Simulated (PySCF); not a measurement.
# C5H8FN: a tour of settings, part 2 of 3

PySCF 2.14.0. Atoms count from 0.

### Step 4. J couplings: PW91/IGLO-II

What the job is given:

```
{"job": {"kind": "j", "xc": "PW91", "basis": "IGLO-II", "scf": {"level_shift": 0.2, "guess": "vsap"}}, "charge": 0, "multiplicity": 1}
F      2.410267    -1.198363     0.214559
C      1.771512    -0.004637    -0.019950
C      0.397343     0.001382     0.644116
C     -0.277009     1.338704     0.441809
N     -1.327603     1.334582    -0.244905
C     -1.644743    -0.003662    -0.674578
C     -0.607127    -0.952851    -0.025752
H      1.689803     0.103080    -1.106697
H      2.416944     0.781696     0.386228
H      0.532211    -0.212616     1.708337
H      0.120191     2.254710     0.848746
H     -1.611910    -0.022038    -1.766867
H     -2.668993    -0.229385    -0.372664
H     -0.122400    -1.586107    -0.766172
H     -1.082898    -1.596506     0.711879
```

With the program's defaults for keys left out, this is: PW91/IGLO-II indirect spin-spin coupling, non-relativistic, gas phase.

What it wrote:

```text
final grid: 121616 points
cycle   1  E = -348.1946558752  dE =  1.756e-01  |g| = 2.610e+00  |ddm| = 4.063e+00
cycle   2  E = -347.9316597968  dE =  2.630e-01  |g| = 3.086e+00  |ddm| = 4.031e+00
cycle   3  E = -349.6998267567  dE = -1.768e+00  |g| = 8.479e-01  |ddm| = 1.633e+00
cycle   4  E = -349.8594073592  dE = -1.596e-01  |g| = 3.393e-01  |ddm| = 6.248e-01
cycle   5  E = -349.8800908083  dE = -2.068e-02  |g| = 6.081e-02  |ddm| = 2.346e-01
cycle   6  E = -349.8808509810  dE = -7.602e-04  |g| = 2.197e-02  |ddm| = 7.899e-02
cycle   7  E = -349.8809460087  dE = -9.503e-05  |g| = 7.586e-03  |ddm| = 2.343e-02
cycle   8  E = -349.8809570102  dE = -1.100e-05  |g| = 3.455e-03  |ddm| = 8.090e-03
cycle   9  E = -349.8809589952  dE = -1.985e-06  |g| = 5.973e-04  |ddm| = 2.961e-03
cycle  10  E = -349.8809590918  dE = -9.658e-08  |g| = 2.219e-04  |ddm| = 7.386e-04
cycle  11  E = -349.8809591055  dE = -1.375e-08  |g| = 6.207e-05  |ddm| = 2.775e-04
cycle  12  E = -349.8809591067  dE = -1.202e-09  |g| = 2.413e-05  |ddm| = 1.119e-04
cycle  13  E = -349.8809591069  dE = -2.342e-10  |g| = 5.521e-06  |ddm| = 4.193e-05
level shift removed, Fock matrix diagonalised once more
converged SCF energy = -349.8809591069

Indirect spin-spin couplings (Hz)
  i      j    bonds     total        FC       PSO       DSO        SD
  0 F    1 C    1   -283.739  -327.296    23.896     0.743    18.918
  0 F    2 C    2     12.093    11.647    -0.841     0.059     1.227
  0 F    3 C    3      3.166     3.946    -0.732    -0.240     0.191
  0 F    4 N    4     -0.492    -0.063    -1.336     0.119     0.788
  0 F    5 C    4      0.192     0.076     0.430    -0.190    -0.124
  0 F    6 C    3     -3.150    -2.556    -0.584     0.039    -0.048
  0 F    7 H    2     46.554    40.329    10.337    -1.007    -3.105
  0 F    8 H    2     45.902    40.090    10.046    -1.086    -3.147
  0 F    9 H    3     13.608    12.480     1.497     0.094    -0.463
  0 F   10 H    4     -0.808    -0.660     0.855    -1.061     0.057
  0 F   12 H    5     -0.198    -0.266     1.161    -1.032    -0.061
  0 F   13 H    4      2.214     1.763    -0.072     0.854    -0.330
  1 C    2 C    1     28.910    29.758    -1.143     0.294         -
  1 C    3 C    2      3.916     3.870    -0.034     0.080         -
  1 C    4 N    3     -0.873    -0.654    -0.167     0.015    -0.067
  1 C    5 C    3     -0.199    -0.228     0.043    -0.015         -
  1 C    6 C    2     -0.197    -0.108    -0.133     0.044         -
  1 C    7 H    1    134.138   133.661    -0.675     1.152         -
  1 C    8 H    1    130.852   130.326    -0.583     1.108         -
  1 C    9 H    2     -7.439    -7.296    -0.189     0.046         -
  1 C   10 H    3      0.598     0.541    -0.002     0.059         -
  1 C   11 H    4      2.809     2.834     0.008    -0.033         -
  1 C   12 H    4      2.987     3.016     0.292    -0.321         -
  1 C   13 H    3      7.750     7.807    -0.337     0.280         -
  1 C   14 H    3      5.160     5.215     0.226    -0.281         -
  2 C    3 C    1     24.237    25.630    -1.691     0.298         -
  2 C    4 N    2      3.052     2.297     0.733     0.007     0.015
  2 C    5 C    2      5.519     5.803    -0.329     0.045         -
  2 C    6 C    1     30.027    30.331    -0.579     0.275         -
  2 C    7 H    2     -0.079     0.049    -0.155     0.028         -
  2 C    8 H    2      0.008     0.135    -0.131     0.003         -
  2 C    9 H    1    123.565   121.992     0.343     1.230         -
  2 C   10 H    2     15.223    15.415    -0.013    -0.179         -
  2 C   11 H    3     -0.521    -0.423     0.135    -0.232         -
  2 C   12 H    3      1.244     1.320     0.232    -0.308         -
  2 C   13 H    2     -2.677    -2.672    -0.032     0.028         -
  2 C   14 H    2     -2.465    -2.373    -0.110     0.018         -
  3 C    4 N    1      0.571    -5.496     7.729    -0.078    -1.584
  3 C    5 C    2      0.143     0.481    -0.318    -0.020         -
  3 C    6 C    2      6.060     6.206    -0.189     0.043         -
  3 C    7 H    3      0.577     0.510    -0.088     0.155         -
  3 C    8 H    3      1.387     1.383    -0.196     0.200         -
  3 C    9 H    2     -3.639    -3.531    -0.153     0.045         -
  3 C   10 H    1    163.633   163.128    -0.562     1.068         -
  3 C   11 H    3      5.314     5.600     0.139    -0.425         -
  3 C   12 H    3      6.392     6.650     0.224    -0.482         -
  3 C   13 H    3      3.032     3.203     0.166    -0.337         -
  3 C   14 H    3      1.028     1.186     0.097    -0.255         -
  4 N    5 C    1      9.513     8.893     1.211    -0.094    -0.497
  4 N    6 C    2      0.731     0.467     0.242     0.001     0.021
  4 N    9 H    3     -1.253    -1.432    -0.013     0.174     0.018
  4 N   10 H    2    -12.176   -13.498     1.181     0.199    -0.058
  4 N   11 H    2     -0.776    -0.905     0.109     0.028    -0.009
  4 N   12 H    2     -1.228    -1.428     0.179     0.034    -0.012
  4 N   13 H    3     -0.526    -0.676    -0.029     0.160     0.019
  4 N   14 H    3      0.068    -0.067    -0.028     0.135     0.029
  5 C    6 C    1     21.261    21.153    -0.134     0.242         -
  5 C    8 H    4     -0.238    -0.202     0.259    -0.295         -
  5 C    9 H    3      1.895     1.991     0.226    -0.322         -
  5 C   10 H    3     16.684    16.783     0.517    -0.615         -
  5 C   11 H    1    123.988   122.763     0.242     0.983         -
  5 C   12 H    1    127.547   126.365     0.214     0.968         -
  5 C   13 H    2     -0.892    -0.859     0.011    -0.044         -
  5 C   14 H    2     -2.172    -2.086    -0.028    -0.058         -
  6 C    7 H    3      4.303     4.297    -0.148     0.155         -
  6 C    8 H    3      7.103     7.164     0.338    -0.399         -
  6 C    9 H    2     -0.425    -0.347    -0.035    -0.043         -
  6 C   10 H    3      2.330     2.357     0.462    -0.489         -
  6 C   11 H    2     -0.172    -0.106     0.034    -0.100         -
  6 C   12 H    2      0.039     0.096     0.053    -0.110         -
  6 C   13 H    1    119.514   117.956     0.545     1.013         -
  6 C   14 H    1    118.734   117.137     0.634     0.962         -
  7 H    8 H    2     -8.031    -7.928     1.813    -1.916         -
  7 H    9 H    3      9.633     9.855     2.435    -2.657         -
  7 H   12 H    5     -0.213    -0.125     1.060    -1.148         -
  7 H   13 H    4     -0.187    -0.296    -1.554     1.663         -
  7 H   14 H    4     -0.333    -0.222     1.392    -1.503         -
  8 H    9 H    3      2.881     2.938     0.098    -0.155         -
  8 H   12 H    5     -0.245    -0.130     1.338    -1.452         -
  8 H   14 H    4      0.687     0.820     1.577    -1.710         -
  9 H   10 H    3      1.117     1.189     0.437    -0.508         -
  9 H   11 H    4      4.221     4.384     1.844    -2.006         -
  9 H   12 H    4      1.056     1.195     0.999    -1.138         -
  9 H   13 H    3      2.442     2.609     1.527    -1.693         -
  9 H   14 H    3      9.406     9.409    -0.752     0.749         -
 10 H   11 H    4     -3.249    -3.047     1.807    -2.009         -
 10 H   12 H    4     -2.801    -2.600     1.850    -2.051         -
 10 H   13 H    4     -0.184    -0.017     1.800    -1.968         -
 10 H   14 H    4     -0.327    -0.163     1.613    -1.778         -
 11 H   12 H    2    -16.380   -16.322     1.996    -2.053         -
 11 H   13 H    3      8.569     8.582    -0.584     0.571         -
 11 H   14 H    3      5.711     5.913     1.921    -2.122         -
 12 H   13 H    3      2.777     2.957     1.566    -1.746         -
 12 H   14 H    3      9.422     9.456    -0.541     0.507         -
 13 H   14 H    2    -12.454   -12.508     1.972    -1.918         -
```

Wall time 32 s (1 thread of Arm Neoverse V2, shared host); peak memory 0.66 GiB.

This run: J(F0,C1) -283.7 Hz, J(C3,H10) 163.6 Hz, J(C1,H7) 134.1 Hz.

### Step 5. Excited states and response: HCTH407/def2-SVPD

Settings changed since step 4:

```diff
@@ -1,2 +1,2 @@
-{"job": {"kind": "j", "xc": "PW91", "basis": "IGLO-II", "scf": {"level_shift": 0.2, "guess": "vsap"}}, "charge": 0, "multiplicity": 1}
+{"job": {"kind": "uv", "xc": "HCTH407", "basis": "def2-SVPD", "nstates": 25, "ntriplets": 5, "tda": true}, "charge": 0, "multiplicity": 1}
 F      2.410267    -1.198363     0.214559
```

Method: TDA HCTH407/def2-SVPD, vertical, gas phase, core orbitals frozen in the response.

What it wrote:

```text
coarse grid: 12544 points
cycle   1  E = -349.5196500654  dE =  6.442e-01  |g| = 5.924e-01  |ddm| = 5.927e+00
cycle   2  E = -349.3322530829  dE =  1.874e-01  |g| = 1.135e+00  |ddm| = 3.932e+00
cycle   3  E = -349.5895405411  dE = -2.573e-01  |g| = 2.121e-01  |ddm| = 2.761e+00
cycle   4  E = -349.5987274053  dE = -9.187e-03  |g| = 8.911e-02  |ddm| = 4.429e-01
cycle   5  E = -349.6004642569  dE = -1.737e-03  |g| = 2.367e-02  |ddm| = 1.944e-01
cycle   6  E = -349.6005669428  dE = -1.027e-04  |g| = 8.614e-03  |ddm| = 7.515e-02
cycle   7  E = -349.6005836176  dE = -1.667e-05  |g| = 1.225e-03  |ddm| = 1.810e-02
cycle   8  E = -349.6005839274  dE = -3.098e-07  |g| = 3.979e-04  |ddm| = 3.058e-03
final grid: 121616 points
cycle   9  E = -349.6423706296  dE = -8.965e-05  |g| = 7.792e-03  |ddm| = 2.721e-01
cycle  10  E = -349.6423509469  dE =  1.968e-05  |g| = 1.295e-02  |ddm| = 2.781e-02
cycle  11  E = -349.6423830023  dE = -3.206e-05  |g| = 1.372e-03  |ddm| = 1.452e-02
cycle  12  E = -349.6423833853  dE = -3.830e-07  |g| = 5.473e-04  |ddm| = 3.914e-03
cycle  13  E = -349.6423834350  dE = -4.972e-08  |g| = 2.916e-04  |ddm| = 1.511e-03
cycle  14  E = -349.6423834547  dE = -1.966e-08  |g| = 5.225e-05  |ddm| = 4.995e-04
cycle  15  E = -349.6423834552  dE = -5.456e-10  |g| = 1.618e-05  |ddm| = 1.352e-04
converged SCF energy = -349.6423834552

Static polarisability (au): isotropic 65.679, principal 54.650 65.207 77.180

Singlet excitations
state   eV       nm        f      main configurations
  1   5.1415    241.1   0.00193   H->L 0.99
  2   5.9173    209.5   0.01582   H->L+1 0.99
  3   6.4669    191.7   0.06983   H-1->L 0.57, H-3->L 0.11, H->L+2 0.10
  4   6.5112    190.4   0.01191   H->L+2 0.89
  5   6.6288    187.0   0.01323   H->L+3 0.92
  6   6.6872    185.4   0.00351   H-2->L 0.94
  7   6.8632    180.7   0.02374   H->L+4 0.72, H-1->L+1 0.20
  8   6.8951    179.8   0.00651   H-1->L+1 0.78, H->L+4 0.15
  9   7.2647    170.7   0.02106   H-3->L 0.71, H-4->L 0.10
 10   7.4822    165.7   0.00459   H->L+5 0.67, H-1->L+2 0.29
 11   7.4977    165.4   0.00485   H-1->L+2 0.69, H->L+5 0.28
 12   7.5630    163.9   0.00752   H->L+6 0.89
 13   7.5873    163.4   0.01204   H-1->L+3 0.92
 14   7.7210    160.6   0.00372   H-4->L 0.55, H-5->L 0.19, H-1->L+4 0.18
 15   7.7737    159.5   0.00472   H->L+7 0.77, H-1->L+4 0.23
 16   7.7844    159.3   0.00779   H-1->L+4 0.56, H->L+7 0.17, H-5->L 0.15
 17   7.8362    158.2   0.00719   H-2->L+1 0.98
 18   7.9012    156.9   0.00659   H-6->L 0.49, H-5->L 0.38
 19   8.2082    151.0   0.01542   H->L+8 0.57, H-3->L+1 0.42
 20   8.2186    150.9   0.03677   H-3->L+1 0.57, H->L+8 0.40
 21   8.4265    147.1   0.00815   H-1->L+5 0.73, H-2->L+2 0.22
 22   8.4404    146.9   0.00980   H-2->L+2 0.76, H-1->L+5 0.20
 23   8.5157    145.6   0.01409   H-1->L+6 0.88
 24   8.5444    145.1   0.01397   H-2->L+3 0.94
 25   8.6346    143.6   0.03092   H->L+9 0.80

Triplet excitations (Tamm-Dancoff, eV): 4.3317 4.8563 5.9227 6.5029 6.6088
```

Run time: 35 s. Hardware: 1 thread of Arm Neoverse V2, shared host; peak memory 0.74 GiB.

The orbitals next to the gap, with their largest atomic shares:

```tsv
orbital	eV	atoms
HOMO−3	-8.55	F0 41 %, C1 11 %, C2 11 %
HOMO−2	-8.18	F0 35 %, C1 19 %, H8 12 %
HOMO−1	-7.25	N4 26 %, C3 18 %, C5 12 %
HOMO	-6.28	N4 62 %, C3 10 %, C5 9 %
LUMO	-1.54	N4 37 %, C3 34 %, C2 6 %
LUMO+1	-0.38	C1 12 %, C5 11 %, C6 11 %
LUMO+2	0.21	H9 20 %, H7 14 %, F0 10 %
```

With each of the 25 states as a Gaussian band of 0.4 eV half-width at 1/e, the curve within the window shown has maxima at 189 nm (ε 4,600), 148 nm (ε 4,500) L/(mol cm). Beyond the last state computed it falls off for lack of states. The curve at chosen wavelengths:

(nm, ε (L/mol/cm)): (139, 1358), (144, 3675), (150, 4388), (155, 3469), (160, 2909), (166, 2588), (171, 2352), (177, 2699), (182, 3615), (187, 4445), (193, 4288), (198, 3261), (203, 2140), (209, 1234), (214, 798), (219, 507), (225, 278), (230, 172), (235, 121), (241, 94), (246, 79), (252, 60), (257, 43), (262, 28), (268, 15), (273, 8)

Ground-state properties from the same run:

```tsv
property	computed
dipole moment (D)	0.36
polarisability (Å³)	9.73
HOMO–LUMO gap (eV)	4.73
−ε(HOMO) (eV)	6.28
```

(Part 2 of 3 ends here.)
